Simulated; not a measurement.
# Li2GeS2: a trial structure relaxed

Aim: relax Li2GeS2 from this start, CdN2Cl2 type (Cmmm, No. 65), and see where it ends.

Program: an electronic-structure code. Level of theory: DFT PBE, scalar-relativistic, plane waves, PAW. These are calculated values, not measurements.

## (1) The structure to begin with

Symmetry: Cmmm, No. 65, orthorhombic system. Conventional cell: a = 7.729 Å, b = 7.833 Å, c = 3.742 Å, α = 90.00°, β = 90.00°, γ = 90.00°. Li (site symmetry 2mm) has 2 Ge at 2.56 Å as nearest neighbours. Around Ge (site symmetry mmm) lie 2 S at 1.96 Å. S (site symmetry m2m) has 1 Ge at 1.96 Å as nearest neighbours.

Coordinates:

```xyz
5
Lattice="3.8643 -3.9166 0.0000 3.8643 3.9166 0.0000 0.0000 0.0000 3.7417" Properties=species:S:1:pos:R:3 pbc="T T T"
Li    1.7467    0.0000    1.8709
Li    5.9819    0.0000    1.8709
Ge    0.0000    0.0000    0.0000
S     3.8643   -1.9583    0.0000
S     3.8643    1.9583    0.0000
```

This is candidate A: CdN2Cl2 type (Cmmm, No. 65).

## (2) A first look at the start (candidate A)

File input.yaml:

```yaml
crystal:
  lattice:
    - [3.8642889451, -3.9166237515, 0.0]
    - [3.8642889451, 3.9166237515, 0.0]
    - [0.0, 0.0, 3.7417029122]
  atoms:
    - { symbol: Li, position: [0.226, 0.226, 0.5] }
    - { symbol: Li, position: [0.774, 0.774, 0.5] }
    - { symbol: Ge, position: [0.0, 0.0, 0.0] }
    - { symbol: S, position: [0.75, 0.25, 0.0] }
    - { symbol: S, position: [0.25, 0.75, 0.0] }
basis:
  ecutwfc: 420
kpoints:
  mp_grid: { grid: [4, 4, 6] }
hamiltonian:
  xc: pbe
scf:
  occupations: { method: gaussian, width: 0.1 }
  lower_state_search: "off"
output:
  forces: true
  stress: true
  eigenvalues: true
```

Started as:

```console
$ dft run input.yaml --threads 1 --pin off --max-ram 2560MiB --backend cpu --events-out ev --progress --plain --runs-dir out
```

The program printed, cut to the lines that bear on the results:

```text
Warning: RAYON_NUM_THREADS=1 ignored (pool sized by the plan → 1); use --threads N
[...]
Pseudopotentials: kind: paw
Pseudopotential: Li, paw, valence charge 3, recommended cutoff 420 eV (normal), Li.paw
Pseudopotential: Ge, paw, valence charge 14, recommended cutoff 420 eV (normal), Ge.paw
Pseudopotential: S, paw, valence charge 6, recommended cutoff 420 eV (normal), S.paw
Functional definition: PBE
[...]
Crystal: 5 atoms, lattice volume = 113.261 Å³
Basis set: ecut = 420 eV, 2229 PW (Γ), exchange–correlation on 80×80×54 points (8 copies of the dense FFT grid, shifted against one another)
Bands: 21, of which v1, the nominal top of the filled ones, is band 16 counted from 1 (15 counted from 0)
Symmetry: 8 space group operations
Space group: Cmmm (ITA 65), of the structure as read, at distance tolerance 4.8e-5 Å
k-points: 28 of 96
[...]
SCF iter   1: F=—  HF=-6507.391005 eV  |F-HF|=—  |Δ(HF+E_count)|=         —  Δρ=5.09e-3  dr2=5.91e-2  ethr=1.77e-3  ⟨swp⟩=5.7  Hψ=3021  notcnv=0
[...]
SCF iter   8: F=-6507.375415 eV  HF=-6507.375415 eV  |F-HF|=1.77e-8  |Δ(HF+E_count)|=   4.21e-9  Δρ=5.29e-6  dr2=4.95e-8  ethr=3.13e-10  ⟨swp⟩=8.1  Hψ=2656  notcnv=0
[...]
SCF converged after 8 iterations
Free energy (F): -6507.375415 eV
[...]
E sigma→0 (E₀):  -6507.365199 eV
Entropy (-TS):   -0.020432 eV (-4.086 meV/atom)
Fermi energy:    4.331273 eV
[...]
--- Forces (eV/Å), atoms counted from 1 ---
  atom   1  Li     0.82575344     0.00000000     0.00000000
  atom   2  Li    -0.82575344     0.00000000     0.00000000
  atom   3  Ge    -0.00000000     0.00000000     0.00000000
  atom   4  S      0.00000000     5.58726156     0.00000000
  atom   5  S      0.00000000    -5.58726156     0.00000000
[...]
--- Stress (GPa, compression-positive) ---
        0.587297       0.000000       0.000000
        0.000000      24.760165       0.000000
        0.000000       0.000000       0.812841
  P = ⅓ Tr σ = 8.7201 GPa (87.201 kbar)
--- Band table (eV; the first three rows and the last of 28) ---
  k-point 0: bands = ["-43.3573", "-43.3562", "-21.5001", "-21.2103", "-21.1589", "-21.1451", "-21.1282", "-10.7229", "-9.6122", "-4.0835", "-0.7809", "0.1880", "0.3665", "1.0786", "2.4971", "3.2423", "3.7559", "6.7382", "7.1907", "7.7784", "9.6857"]
[...]
```

Wall time 2.6 s (1 thread of Intel Xeon 6975P-C (Granite Rapids), shared host); peak memory 0.41 GiB.

The probe gives pressure 8.7 GPa, largest force 5.59 eV/Å, gap on this mesh none (metal). Stress or forces are large, so a loose relaxation on a coarse mesh comes first.

## (3) Coarse relaxation (candidate A)

input.yaml, as its differences from that of step 2:

```diff
@@ -14,3 +14,3 @@
 kpoints:
-  mp_grid: { grid: [4, 4, 6] }
+  mp_grid: { grid: [4, 4, 4] }
 hamiltonian:
@@ -24 +24,6 @@
   eigenvalues: true
+relax:
+  adjacent_minimum: "off"
+  f_tol: 0.04
+  max_steps: 70
+  cell: { stress_tol: 0.4 }
```

Started as:

```console
$ dft run input.yaml --threads 1 --pin off --max-ram 2560MiB --backend cpu --events-out ev --progress --plain --runs-dir out
```

The program printed:

```text
Warning: RAYON_NUM_THREADS=1 ignored (pool sized by the plan → 1); use --threads N
Engine: dft, x86_64-unknown-linux-gnu
[... 5 set-up lines as earlier in the session ...]
  parameter kappa = 0.804
  parameter beta = 0.06672455060314922
  exchange = pbe_x(kappa = kappa, mu = beta*pi^2/3)
  correlation = pbe_c(beta = beta)
Crystal: 5 atoms, lattice volume = 113.261 Å³
Basis set: ecut = 420 eV, 2229 PW (Γ), exchange–correlation on 80×80×54 points (8 copies of the dense FFT grid, shifted against one another)
Bands: 21, of which v1, the nominal top of the filled ones, is band 16 counted from 1 (15 counted from 0)
[... 2 set-up lines as earlier in the session ...]
k-points: 21 of 64
Non-local potential: Li, projectors of the file, l = 0: 3, l = 1: 2, l = 2: 1
Non-local potential: Ge, projectors of the file, l = 0: 2, l = 1: 2, l = 2: 3, l = 3: 1
Non-local potential: S, projectors of the file, l = 0: 2, l = 1: 2, l = 2: 2
PAW form: soft (Blöchl's): semilocal exchange-correlation on the pseudo side does not see the compensation charge
PAW one-centre angular grid: Li, 110 points (default); XC on 64 Gauss nodes
PAW one-centre angular grid: Ge, 590 points (default); XC on 64 Gauss nodes
PAW one-centre angular grid: S, 110 points (default); XC on 64 Gauss nodes
Initial density: superposition of atomic densities (neutral atoms: chi_scale 0, normalization atom), corrected by the library's trained network
Initial wavefunctions: pseudopotential atomic-orbital guess
Functional: x = pbe(κ = 0.804, μ = 0.2195149727645171), c = pbe(β = 0.06672455060314922)
SCF iter   1: F=—  HF=-6507.323713 eV  |F-HF|=—  |Δ(HF+E_count)|=         —  Δρ=3.76e-3  dr2=2.85e-2  ethr=1.77e-3  ⟨swp⟩=5.7  Hψ=2260  notcnv=0
preconditioner: auto → LDOS  [metal: Δε(μ)=0.027 eV  Ē_g=6.586 eV  σ=0.100 eV  W_gap=0.15  n_scr=18 (ndim 8)  ℏωp=13.1 eV  f_vac=0.010  D(μ)=4.36/eV (n_scr^D=38)  β→1.0]
SCF iter   2: F=—  HF=-6507.318131 eV  |F-HF|=—  |Δ(HF+E_count)|=   5.58e-3  Δρ=1.62e-3  dr2=5.11e-3  ethr=8.91e-5  ⟨swp⟩=2.5  Hψ=853  notcnv=0
SCF iter   3: F=—  HF=-6507.318169 eV  |F-HF|=—  |Δ(HF+E_count)|=   3.75e-5  Δρ=1.03e-3  dr2=3.09e-3  ethr=1.60e-5  ⟨swp⟩=2.2  Hψ=702  notcnv=0
SCF iter   4: F=—  HF=-6507.317467 eV  |F-HF|=—  |Δ(HF+E_count)|=   7.02e-4  Δρ=4.77e-4  dr2=4.10e-4  ethr=9.66e-6  ⟨swp⟩=2.0  Hψ=734  notcnv=0
SCF iter   5: F=—  HF=-6507.317316 eV  |F-HF|=—  |Δ(HF+E_count)|=   1.51e-4  Δρ=1.65e-4  dr2=5.96e-5  ethr=1.28e-6  ⟨swp⟩=2.1  Hψ=697  notcnv=0
SCF iter   6: F=—  HF=-6507.317558 eV  |F-HF|=—  |Δ(HF+E_count)|=   2.42e-4  Δρ=5.92e-5  dr2=6.95e-6  ethr=1.86e-7  ⟨swp⟩=2.0  Hψ=724  notcnv=0
SCF iter   7: F=—  HF=-6507.317559 eV  |F-HF|=—  |Δ(HF+E_count)|=   9.34e-7  Δρ=2.44e-5  dr2=7.63e-7  ethr=2.17e-8  ⟨swp⟩=2.0  Hψ=735  notcnv=0
SCF iter   8: F=-6507.317559 eV  HF=-6507.317559 eV  |F-HF|=5.83e-8  |Δ(HF+E_count)|=   3.45e-7  Δρ=5.61e-6  dr2=4.17e-8  ethr=3.13e-10  ⟨swp⟩=4.3  Hψ=1933  notcnv=0
SCF 1 converged in 8 iterations: F = -6507.317559 eV  dr2 = 4.17e-8
relax step   1: F+E_penalty+E_count = -6507.31755942 eV  Δ(F+E_penalty+E_count) = +0.000e0 eV  max|allowed force component| = 5.744e0 eV/Å  Δτ_max = 0.0000 Å  P = +9.198 GPa  Ω = 113.261 Å³  (8 SCF iters, dr2 threshold 1.00e-7 eV, accepted)
Crystal: 5 atoms, lattice volume = 113.232 Å³
Initial density: handed on by an earlier stage of this run
Initial wavefunctions: those handed on with the density
iter 1 solved again at ethr=1.06e-3 eV; its pass at ethr=3.10e-3 eV (dr2=3.40e-1 eV) is discarded
SCF iter   1: F=—  HF=-6508.878653 eV  |F-HF|=—  |Δ(HF+E_count)|=         —  Δρ=1.02e-2  dr2=3.09e-1  ethr=1.06e-3  ⟨swp⟩=1.0  Hψ=2542  notcnv=0
preconditioner: auto → Kerker (q_TF=auto, 2.210 Å⁻¹)  [metal: Δε(μ)=0.062 eV  Ē_g=8.434 eV  σ=0.100 eV  W_gap=0.33  n_scr=18 (ndim 8)  ℏωp=14.8 eV  f_vac=0.009  D(μ)=2.95/eV (n_scr^D=18)]
SCF iter   2: F=—  HF=-6508.838655 eV  |F-HF|=—  |Δ(HF+E_count)|=   4.00e-2  Δρ=5.46e-3  dr2=8.90e-2  ethr=9.64e-4  ⟨swp⟩=1.7  Hψ=473  notcnv=0
SCF iter   3: F=—  HF=-6508.821590 eV  |F-HF|=—  |Δ(HF+E_count)|=   1.71e-2  Δρ=1.60e-3  dr2=7.45e-3  ethr=2.78e-4  ⟨swp⟩=2.0  Hψ=669  notcnv=0
SCF iter   4: F=—  HF=-6508.819800 eV  |F-HF|=—  |Δ(HF+E_count)|=   1.79e-3  Δρ=7.01e-4  dr2=1.21e-3  ethr=2.33e-5  ⟨swp⟩=2.0  Hψ=716  notcnv=0
SCF iter   5: F=—  HF=-6508.819595 eV  |F-HF|=—  |Δ(HF+E_count)|=   2.05e-4  Δρ=3.34e-4  dr2=2.32e-4  ethr=3.79e-6  ⟨swp⟩=2.0  Hψ=583  notcnv=0
SCF iter   6: F=—  HF=-6508.819913 eV  |F-HF|=—  |Δ(HF+E_count)|=   3.18e-4  Δρ=1.15e-4  dr2=2.69e-5  ethr=7.24e-7  ⟨swp⟩=2.2  Hψ=612  notcnv=0
SCF iter   7: F=—  HF=-6508.819940 eV  |F-HF|=—  |Δ(HF+E_count)|=   2.75e-5  Δρ=3.29e-5  dr2=2.33e-6  ethr=8.41e-8  ⟨swp⟩=2.0  Hψ=591  notcnv=0
SCF iter   8: F=-6508.819943 eV  HF=-6508.819943 eV  |F-HF|=9.97e-8  |Δ(HF+E_count)|=   2.73e-6  Δρ=9.71e-6  dr2=2.30e-7  ethr=1.56e-9  ⟨swp⟩=6.8  Hψ=1908  notcnv=0
SCF 2 converged in 8 iterations: F = -6508.819943 eV  dr2 = 2.30e-7
relax step   2: F+E_penalty+E_count = -6508.81994286 eV  Δ(F+E_penalty+E_count) = -1.502e0 eV  max|allowed force component| = 1.584e0 eV/Å  Δτ_max = 0.1928 Å  P = +0.682 GPa  Ω = 113.232 Å³  energy of the carried Pulay correction = +2.142e-6 eV  (8 SCF iters, dr2 threshold 5.00e-7 eV, accepted)
Crystal: 5 atoms, lattice volume = 108.649 Å³
Basis set: ecut = 420 eV, 2093 PW (Γ), exchange–correlation on 80×80×54 points (8 copies of the dense FFT grid, shifted against one another)
iter 1 solved again at ethr=9.83e-4 eV; its pass at ethr=3.10e-3 eV (dr2=3.15e-1 eV) is discarded
SCF iter   1: F=—  HF=-6509.481878 eV  |F-HF|=—  |Δ(HF+E_count)|=         —  Δρ=9.91e-3  dr2=3.17e-1  ethr=9.83e-4  ⟨swp⟩=1.0  Hψ=2510  notcnv=0
preconditioner: auto → Resta (q_TF=auto, 2.225 Å⁻¹)  ε∞=4.1  [insulator: Δε(μ)=0.125 eV  Ē_g=8.520 eV  σ=0.100 eV  W_gap=0.61  n_scr=18 (ndim 8)  ℏωp=15.1 eV  f_vac=0.003  D(μ)=2.73/eV (n_scr^D=18)  ε∞_Penn≈4.1]
SCF iter   2: F=—  HF=-6509.430902 eV  |F-HF|=—  |Δ(HF+E_count)|=   5.10e-2  Δρ=4.86e-3  dr2=6.58e-2  ethr=9.83e-4  ⟨swp⟩=2.0  Hψ=537  notcnv=0
SCF iter   3: F=—  HF=-6509.419671 eV  |F-HF|=—  |Δ(HF+E_count)|=   1.12e-2  Δρ=8.35e-4  dr2=8.45e-4  ethr=2.06e-4  ⟨swp⟩=2.0  Hψ=653  notcnv=0
SCF iter   4: F=—  HF=-6509.419708 eV  |F-HF|=—  |Δ(HF+E_count)|=   3.74e-5  Δρ=2.98e-4  dr2=1.01e-4  ethr=2.64e-6  ⟨swp⟩=2.0  Hψ=731  notcnv=0
SCF iter   5: F=—  HF=-6509.419586 eV  |F-HF|=—  |Δ(HF+E_count)|=   1.22e-4  Δρ=1.15e-4  dr2=1.93e-5  ethr=3.17e-7  ⟨swp⟩=2.0  Hψ=709  notcnv=0
SCF iter   6: F=—  HF=-6509.419593 eV  |F-HF|=—  |Δ(HF+E_count)|=   6.64e-6  Δρ=2.76e-5  dr2=1.34e-6  ethr=6.02e-8  ⟨swp⟩=2.0  Hψ=714  notcnv=0
SCF iter   7: F=-6509.419594 eV  HF=-6509.419594 eV  |F-HF|=2.17e-8  |Δ(HF+E_count)|=   7.13e-7  Δρ=4.63e-6  dr2=3.98e-8  ethr=1.56e-9  ⟨swp⟩=6.6  Hψ=1914  notcnv=0
SCF 3 converged in 7 iterations: F = -6509.419594 eV  dr2 = 3.98e-8
relax step   3: F+E_penalty+E_count = -6509.41959382 eV  Δ(F+E_penalty+E_count) = -5.997e-1 eV  max|allowed force component| = 1.115e0 eV/Å  Δτ_max = 0.1950 Å  P = -1.050 GPa  Ω = 108.649 Å³  energy of the carried Pulay correction = +3.491e-4 eV  (7 SCF iters, dr2 threshold 5.00e-7 eV, accepted)
[... 13 lines left out ...]
relax step   4: F+E_penalty+E_count = -6509.99528717 eV  Δ(F+E_penalty+E_count) = -5.757e-1 eV  max|allowed force component| = 6.538e-1 eV/Å  Δτ_max = 0.1948 Å  P = -1.452 GPa  Ω = 101.784 Å³  energy of the carried Pulay correction = +8.965e-4 eV  (8 SCF iters, dr2 threshold 5.00e-7 eV, accepted)
[... 13 lines left out ...]
relax step   5: F+E_penalty+E_count = -6510.29854242 eV  Δ(F+E_penalty+E_count) = -3.033e-1 eV  max|allowed force component| = 2.382e-1 eV/Å  Δτ_max = 0.1950 Å  P = +0.098 GPa  Ω = 96.053 Å³  energy of the carried Pulay correction = +1.381e-3 eV  (8 SCF iters, dr2 threshold 5.00e-7 eV, accepted)
[... 11 lines left out ...]
relax step   6: F+E_penalty+E_count = -6510.32332954 eV  Δ(F+E_penalty+E_count) = -2.479e-2 eV  max|allowed force component| = 1.681e-1 eV/Å  Δτ_max = 0.0413 Å  P = +0.203 GPa  Ω = 96.239 Å³  energy of the carried Pulay correction = +1.365e-3 eV  (7 SCF iters, dr2 threshold 5.00e-7 eV, accepted)
[... 13 lines left out ...]
relax step   7: F+E_penalty+E_count = -6510.33598094 eV  Δ(F+E_penalty+E_count) = -1.265e-2 eV  max|allowed force component| = 5.647e-2 eV/Å  Δτ_max = 0.0923 Å  P = +0.344 GPa  Ω = 98.118 Å³  energy of the carried Pulay correction = +1.203e-3 eV  (8 SCF iters, dr2 threshold 5.00e-7 eV, accepted)
[... 11 lines left out ...]
relax step   8: F+E_penalty+E_count = -6510.33777574 eV  Δ(F+E_penalty+E_count) = -1.795e-3 eV  max|allowed force component| = 3.016e-2 eV/Å  Δτ_max = 0.0106 Å  P = +0.028 GPa  Ω = 98.816 Å³  energy of the carried Pulay correction = +1.144e-3 eV  (6 SCF iters, dr2 threshold 5.00e-7 eV, accepted)
Basis set: ecut = 420 eV, 1939 PW (Γ), exchange–correlation on 72×72×48 points (8 copies of the dense FFT grid, shifted against one another)
Initial wavefunctions: pseudopotential atomic-orbital guess (no wavefunctions were taken with the density)
iter 1 solved again at ethr=1.23e-7 eV; its pass at ethr=3.10e-3 eV (dr2=3.94e-5 eV) is discarded
SCF iter   1: F=—  HF=-6510.336645 eV  |F-HF|=—  |Δ(HF+E_count)|=         —  Δρ=1.17e-4  dr2=6.98e-7  ethr=1.23e-7  ⟨swp⟩=2.7  Hψ=3130  notcnv=0
preconditioner: auto → LDOS  [metal: Δε(μ)=0.042 eV  Ē_g=8.941 eV  σ=0.100 eV  W_gap=0.23  n_scr=18 (ndim 8)  ℏωp=15.8 eV  f_vac=0.011  D(μ)=3.58/eV (n_scr^D=34)  β→1.0]
SCF iter   2: F=—  HF=-6510.337015 eV  |F-HF|=—  |Δ(HF+E_count)|=   3.70e-4  Δρ=4.15e-5  dr2=8.88e-7  ethr=2.18e-9  ⟨swp⟩=2.0  Hψ=785  notcnv=0
SCF iter   3: F=—  HF=-6510.337013 eV  |F-HF|=—  |Δ(HF+E_count)|=   2.47e-6  Δρ=1.09e-5  dr2=6.44e-8  ethr=2.18e-9  ⟨swp⟩=2.0  Hψ=732  notcnv=0
SCF iter   4: F=—  HF=-6510.337014 eV  |F-HF|=—  |Δ(HF+E_count)|=   9.11e-7  Δρ=2.11e-6  dr2=3.35e-9  ethr=2.01e-10  ⟨swp⟩=2.0  Hψ=716  notcnv=0
SCF iter   5: F=-6510.337014 eV  HF=-6510.337014 eV  |F-HF|=8.91e-11  |Δ(HF+E_count)|=   3.13e-8  Δρ=3.84e-7  dr2=3.29e-10  ethr=1.00e-11  ⟨swp⟩=4.5  Hψ=1621  notcnv=0
SCF 9 converged in 5 iterations: F = -6510.337014 eV  dr2 = 3.29e-10
relax step   9: F+E_penalty+E_count = -6510.33701364 eV  Δ(F+E_penalty+E_count) = +7.621e-4 eV  max|allowed force component| = 3.014e-2 eV/Å  Δτ_max = 0.0000 Å  P = +0.025 GPa  Ω = 98.816 Å³  stress off target by 1.28e-1 GPa  SCF on the basis re-selected at this cell (its energy is not comparable with the rows above)  (5 SCF iters)
basis re-selected at this cell: Δ(F+E_penalty+E_count) = +7.621e-4 eV, ΔP = -0.004 GPa vs the last step (what re-selecting the basis moved, of the pressure what is left beyond the Pulay correction that the steps carried, after the strain that the cell walked since its last selection, with what the two solves' SCF thresholds leave and, on support functions, any second-order correction that the steps lacked; it is no measure of the basis error at this ecutwfc). The dense FFT grid was sized anew with the basis: this SCF ran on 36×36×24 points, the steps before it on 40×40×27, so part of this shift can come from that change (see relax.cell in the input reference). This SCF's stress stands 1.28e-1 GPa from its target on what of the cell is left free (relax.cell.stress_tol is 4.00e-1 GPa) and its largest allowed force component is 3.01e-2 eV/Å (relax.f_tol is 4.00e-2 eV/Å): within both
SCF converged after 5 iterations
Free energy (F): -6510.337014 eV
Harris-Foulkes:  -6510.337014 eV  (|F-HF|=8.91e-11)
Internal energy: -6510.319125 eV  (E = F + TS)
E sigma→0 (E₀):  -6510.328069 eV
Entropy (-TS):   -0.017889 eV (-3.578 meV/atom)
Fermi energy:    4.633984 eV
--- Per-component energies (eV) ---
  E_band       = -383.336671
  E_kinetic    = 365.949722
  E_local      = -3331.052122  (includes V_loc(G=0)·N_el)
  E_nonlocal   = 407.431517
  E_hartree    = 1392.002183
  E_xc         = -290.129117
  E_vxc        = -265.504067  (∫ρ·V_xc dr)
  E_paw        = -3260.262212  (= ΣΔE_a)
  E_vpaw       = -344.165961  (= ΣTr[D̂ρ^β])
  E_aug_tail   = 0.000398  (compensation charges beyond the density's cutoff)
  E_ewald      = -1794.259493
  E_smearing   = -0.017889  (= −TS)
  E_closure    = -0.000000  (closes the sum)
  Σ components = -6510.337014   (vs F -6510.337014, Δ=0.00e0)
--- Forces (eV/Å), atoms counted from 1 ---
  atom   1  Li     0.00682906     0.00000000     0.00000000
  atom   2  Li    -0.00682906    -0.00000000     0.00000000
  atom   3  Ge     0.00000000     0.00000000     0.00000000
  atom   4  S     -0.00000000     0.03013648     0.00000000
  atom   5  S      0.00000000    -0.03013648     0.00000000
  max |Σ_I F_I| component: 6.94e-18 eV/Å
--- Stress (GPa, compression-positive) ---
       -0.028919       0.000000      -0.000000
        0.000000       0.128098      -0.000000
       -0.000000      -0.000000      -0.025313
  P = ⅓ Tr σ = 0.0246 GPa (0.246 kbar)
--- Band table (eV; the first three rows and the last of 21) ---
  k-point 0: bands = ["-41.5030", "-41.4862", "-20.2382", "-20.2196", "-20.2163", "-20.1846", "-20.1794", "-9.1371", "-7.5315", "-4.0980", "1.6325", "1.7315", "2.0466", "2.4672", "2.8738", "3.4491", "4.3906", "7.1616", "8.2556", "9.6542", "11.8802"]
  k-point 1: bands = ["-41.5021", "-41.4855", "-20.2324", "-20.2195", "-20.2149", "-20.1878", "-20.1791", "-8.8947", "-7.2979", "-3.7037", "1.0125", "1.9722", "2.0328", "2.1673", "2.6955", "2.8095", "3.9207", "5.2160", "8.0397", "10.0535", "11.3660"]
  k-point 2: bands = ["-41.5012", "-41.4848", "-20.2290", "-20.2227", "-20.2077", "-20.1910", "-20.1788", "-8.6184", "-7.0344", "-3.1925", "-0.3040", "1.5844", "2.2832", "2.2848", "2.5489", "3.1021", "3.2204", "4.6070", "8.4657", "9.1960", "9.5115"]
  k-point 20: bands = ["-41.5009", "-41.4850", "-20.2291", "-20.2228", "-20.2076", "-20.1910", "-20.1785", "-8.4083", "-7.1995", "-3.5319", "-0.0205", "0.6589", "1.1839", "2.4512", "3.1541", "3.5313", "3.7714", "6.6569", "7.0300", "11.1840", "11.2584"]
--- Relaxed structure (8 steps of the walk, 8 accepted, 1 SCFs on fresh bases) ---
  F+E_penalty+E_count = -6510.33701364 eV   max|allowed force component| = 3.014e-2 eV/Å   (the final SCF, on the basis selected at the relaxed cell)
  cell:  # Å, volume = 98.8162 Å³
    - [3.9147467709933177, -3.6404404112804647, 0.0]
    - [3.9147467709933177, 3.6404404112804647, 0.0]
    - [0.0, 0.0, 3.4668931943919374]
  atoms:
    - { symbol: Li, position: [0.3329810342868829, 0.3329810342868829, 0.5] }
    - { symbol: Li, position: [0.6670189657131171, 0.6670189657131171, 0.5] }
    - { symbol: Ge, position: [-7.404039366028646e-19, -6.961126391476919e-19, 0.0] }
    - { symbol: S, position: [0.6825548525679652, 0.3174451474320348, 0.0] }
    - { symbol: S, position: [0.3174451474320348, 0.6825548525679652, 0.0] }
```

It took 19 s on 1 thread of Intel Xeon 6975P-C (Granite Rapids), shared host; peak memory 0.41 GiB.

The steps of the relaxation:

| step | E - E(step 1) (eV/cell) | largest force component (eV/Å) | pressure (GPa) | volume (Å³) |
| --- | --- | --- | --- | --- |
| 1 | 0.0000 | 5.7435 | 9.20 | 113.26 |
| 2 | -1.5024 | 1.5840 | 0.68 | 113.23 |
| 3 | -2.1020 | 1.1151 | -1.05 | 108.65 |
| 4 | -2.6777 | 0.6538 | -1.45 | 101.78 |
| 5 | -2.9810 | 0.2382 | 0.10 | 96.05 |
| 6 | -3.0058 | 0.1681 | 0.20 | 96.24 |
| 7 | -3.0184 | 0.0565 | 0.34 | 98.12 |
| 8 | -3.0202 | 0.0302 | 0.03 | 98.82 |
| 9 | -3.0195 | 0.0301 | 0.02 | 98.82 |

Step 1 is the start. Step 9 repeats the geometry before it on a plane-wave basis chosen anew for that cell, so its energy need not be comparable with the rows above.

Lengths and angles in the start's conventional setting:

|  | before | after | change |
| --- | --- | --- | --- |
| a (Å) | 7.729 | 7.829 | +1.3 % |
| b (Å) | 7.833 | 7.281 | -7.1 % |
| c (Å) | 3.742 | 3.467 | -7.3 % |
| volume (Å³/atom) | 22.65 | 19.76 | -12.8 % |
| shortest distance (Å) | 1.958 | 2.311 | +18.0 % |
| space group (0.01 Å) | Cmmm | Cmmm | same |

The run keeps the 8 symmetry operations of the start, so it could not have lowered the symmetry.

[end of part 1 of 2]
